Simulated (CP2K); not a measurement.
**GFN1-xTB run of CH7InN2 (SMILES [CH3][In]([NH2])[NH2])**

Aim: the vertical electron affinity of CH7InN2 at GFN1-xTB, from 2 runs. 

Program for the calculation: CP2K 2026.2.

1 further run of the same task is left out (it didn't finish).

## 1. The system as given

CH7InN2 has 11 atoms, charge 0, and is taken as a singlet. SMILES: `[CH3][In]([NH2])[NH2]`. The coordinates come from a PBE0-D4/def2-TZVP relaxation.

Bond lengths: C1–In2 2.139 Å, In2–N3 2.025 Å, In2–N4 2.025 Å, C1–H5 1.090 Å, C1–H6 1.090 Å, C1–H7 1.091 Å, N3–H8 1.008 Å, N3–H9 1.009 Å, N4–H10 1.008 Å, N4–H11 1.009 Å. Some angles: C1–In2–N3 123.5°, C1–In2–N4 123.5°, N3–In2–N4 112.3°, In2–C1–H5 110.3°, In2–C1–H6 110.3°, In2–C1–H7 109.9°, In2–N3–H8 119.5°, In2–N3–H9 119.5°, In2–N4–H10 119.5°, In2–N4–H11 119.5°.

## 2. A single-point energy at GFN1-xTB

The input, calc.inp:

```
&FORCE_EVAL
  METHOD Quickstep
  &DFT
    # Quickstep
    &QS
      METHOD XTB
      EPS_DEFAULT 1.0E-10
      &XTB
        GFN_TYPE 1
        CHECK_ATOMIC_CHARGES F
      &END XTB
    &END QS
    &POISSON
      PERIODIC NONE
      POISSON_SOLVER ANALYTIC
    &END POISSON
    # SCF settings
    &SCF
      SCF_GUESS ATOMIC
      EPS_SCF 1.0E-06
      MAX_SCF 80
      ADDED_MOS 4
      &DIAGONALIZATION
        ALGORITHM STANDARD
      &END DIAGONALIZATION
      &MIXING
        METHOD BROYDEN_MIXING
        ALPHA 0.2
        NBUFFER 8
      &END MIXING
    &END SCF
    # extra output
    &PRINT
      &MOMENTS
        PERIODIC F
        REFERENCE COM
        MAX_MOMENT 1
      &END MOMENTS
      &MO ON
        ENERGIES T
        OCCUPATION_NUMBERS T
        NDIGITS 6
        &EACH
          QS_SCF 0
        &END EACH
        ADD_LAST NUMERIC
      &END MO
      &HIRSHFELD OFF
      &END HIRSHFELD
    &END PRINT
  &END DFT
  # structure
  &SUBSYS
    # vacuum box
    &CELL
      ABC 19.7 20.2 21.1
      PERIODIC NONE
    &END CELL
    &COORD
      C     -1.176900     1.584200    -0.078300
      In     0.112100    -0.120200     0.009000
      N      0.685900    -1.000100     1.740300
      N      1.120300    -0.841700    -1.592100
      H     -0.899400     2.225800    -0.914700
      H     -1.111500     2.155400     0.847800
      H     -2.210300     1.261900    -0.215400
      H      0.107300    -0.906300     2.560700
      H      1.087200    -1.925100     1.717500
      H      0.770300    -0.664600    -2.520900
      H      1.514900    -1.769100    -1.553900
    &END COORD
    &TOPOLOGY
      &CENTER_COORDINATES
      &END CENTER_COORDINATES
    &END TOPOLOGY
  &END SUBSYS
&END FORCE_EVAL

&GLOBAL
  PROJECT_NAME calc
  RUN_TYPE ENERGY
  PRINT_LEVEL MEDIUM
&END GLOBAL
```

On the command line:

```sh
$ OMP_NUM_THREADS=1 cp2k.psmp -i calc.inp > calc.out 2>&1
```

What it wrote:

```text
CP2K| version string:                                       CP2K version 2026.2
[...]
 GLOBAL| Method name                                                        CP2K
[...]
 GLOBAL| Run type                                                         ENERGY
[...]
                             - Atoms:                                         11
[...]
                             - Spherical basis functions:                     35
[...]
 Number of electrons:                                                         24
[...]
     1 NoMix/Diag. 0.20E+00    0.0     0.75144875       -13.6224370103 -1.36E+01
[...]
    32 Broy./Diag. 0.20E+00    0.0     0.00000062       -13.7572703053 -1.42E-09
  *** SCF run converged in    32 steps ***
[...]
 TB_DIPOLE| Moment [Debye]         -1.35975527      -0.22599641      -0.18813450
 TB_DIPOLE| Derivative [a.u.]       0.00000000       0.00000000       0.00000000
[...]
 ENERGY| Total FORCE_EVAL ( QS ) energy [hartree]            -13.757270305262869
[...]
```

Run time: 1.1 s. Hardware: 1 thread of Intel Xeon Platinum 8488C (Sapphire Rapids), shared host; peak memory 0.19 GiB.

## 3. The doublet anion at the same level

The input, gas.inp:

```
&GLOBAL
   PROJECT_NAME gas
   RUN_TYPE ENERGY
   PRINT_LEVEL MEDIUM
&END GLOBAL

&FORCE_EVAL
   METHOD QUICKSTEP
   &DFT
      CHARGE -1
      MULTIPLICITY 2
      LSD T
      &QS
         METHOD XTB
         EPS_DEFAULT 1.0E-10
         &XTB
            GFN_TYPE 1
            CHECK_ATOMIC_CHARGES F
         &END XTB
      &END QS
      &POISSON
         PERIODIC NONE
         POISSON_SOLVER ANALYTIC
      &END POISSON
      &SCF
         SCF_GUESS ATOMIC
         EPS_SCF 1.0E-06
         MAX_SCF 80
         &DIAGONALIZATION
            ALGORITHM STANDARD
         &END DIAGONALIZATION
         &MIXING
            METHOD BROYDEN_MIXING
            ALPHA 0.2
            NBUFFER 8
         &END MIXING
      &END SCF
      &PRINT
         &MOMENTS
            PERIODIC F
            REFERENCE COM
            MAX_MOMENT 1
         &END MOMENTS
         &MO ON
            ENERGIES T
            OCCUPATION_NUMBERS T
            NDIGITS 6
            &EACH
               QS_SCF 0
            &END EACH
            ADD_LAST NUMERIC
         &END MO
         &HIRSHFELD OFF
         &END HIRSHFELD
      &END PRINT
   &END DFT
   &SUBSYS
      # box in angstrom
      &CELL
         ABC 19.7 20.2 21.1
         PERIODIC NONE
      &END CELL
      &COORD
         C     -1.176900     1.584200    -0.078300
         In     0.112100    -0.120200     0.009000
         N      0.685900    -1.000100     1.740300
         N      1.120300    -0.841700    -1.592100
         H     -0.899400     2.225800    -0.914700
         H     -1.111500     2.155400     0.847800
         H     -2.210300     1.261900    -0.215400
         H      0.107300    -0.906300     2.560700
         H      1.087200    -1.925100     1.717500
         H      0.770300    -0.664600    -2.520900
         H      1.514900    -1.769100    -1.553900
      &END COORD
      &TOPOLOGY
         &CENTER_COORDINATES
         &END CENTER_COORDINATES
      &END TOPOLOGY
   &END SUBSYS
&END FORCE_EVAL
```

On the command line:

```sh
$ OMP_NUM_THREADS=1 cp2k.psmp gas.inp > gas.out
```

What it wrote:

```text
CP2K| version string:                                       CP2K version 2026.2
[...]
 GLOBAL| Method name                                                        CP2K
[...]
 GLOBAL| Run type                                                         ENERGY
[...]
                             - Atoms:                                         11
[...]
                             - Spherical basis functions:                     35
[...]
 Number of electrons:                                                         13
[...]
     1 NoMix/Diag. 0.20E+00    0.0     0.72882602       -13.7116554085 -1.37E+01
[...]
    49 Broy./Diag. 0.20E+00    0.0     0.00000050       -13.8590564168 -8.86E-07
  *** SCF run converged in    49 steps ***
[...]
 TB_DIPOLE| Moment [Debye]         -0.50633132      -0.98924298      -0.11405122
 TB_DIPOLE| Derivative [a.u.]       0.00000000       0.00000000       0.00000000
[...]
 ENERGY| Total FORCE_EVAL ( QS ) energy [hartree]            -13.859056416796861
[...]
```

It took 1.2 s on 1 thread of Intel Xeon Platinum 8488C (Sapphire Rapids), shared host; peak memory 0.19 GiB.

## 4. What came out

At GFN1-xTB:

```
                                                  quantity         value
                             singlet CH7InN2: total energy  -13.75727 Eh
singlet CH7InN2: dipole moment (from atomic charges alone)        1.39 D
                              singlet CH7InN2: HOMO energy      -9.52 eV
                              singlet CH7InN2: LUMO energy      -5.36 eV
                            singlet CH7InN2: HOMO–LUMO gap       4.16 eV
                        singlet CH7InN2: dispersion energy  -7.41 kJ/mol
                               doublet anion: total energy  -13.85906 Eh
         doublet anion: HOMO energy (highest over α and β)      -0.21 eV
                          doublet anion: dispersion energy  -7.41 kJ/mol
         vertical electron affinity (to the doublet anion)      2.770 eV
```

At fixed nuclei the extra electron is bound by 2.77 eV (64 kcal/mol). A minimal valence basis can't be trusted even for the sign of an electron affinity. xTB total energies overstate such differences by several eV unless an empirical shift is taken off; none is applied here. The dipole (singlet CH7InN2) comes from point charges on the atoms alone, without atomic dipoles, so it is partial.
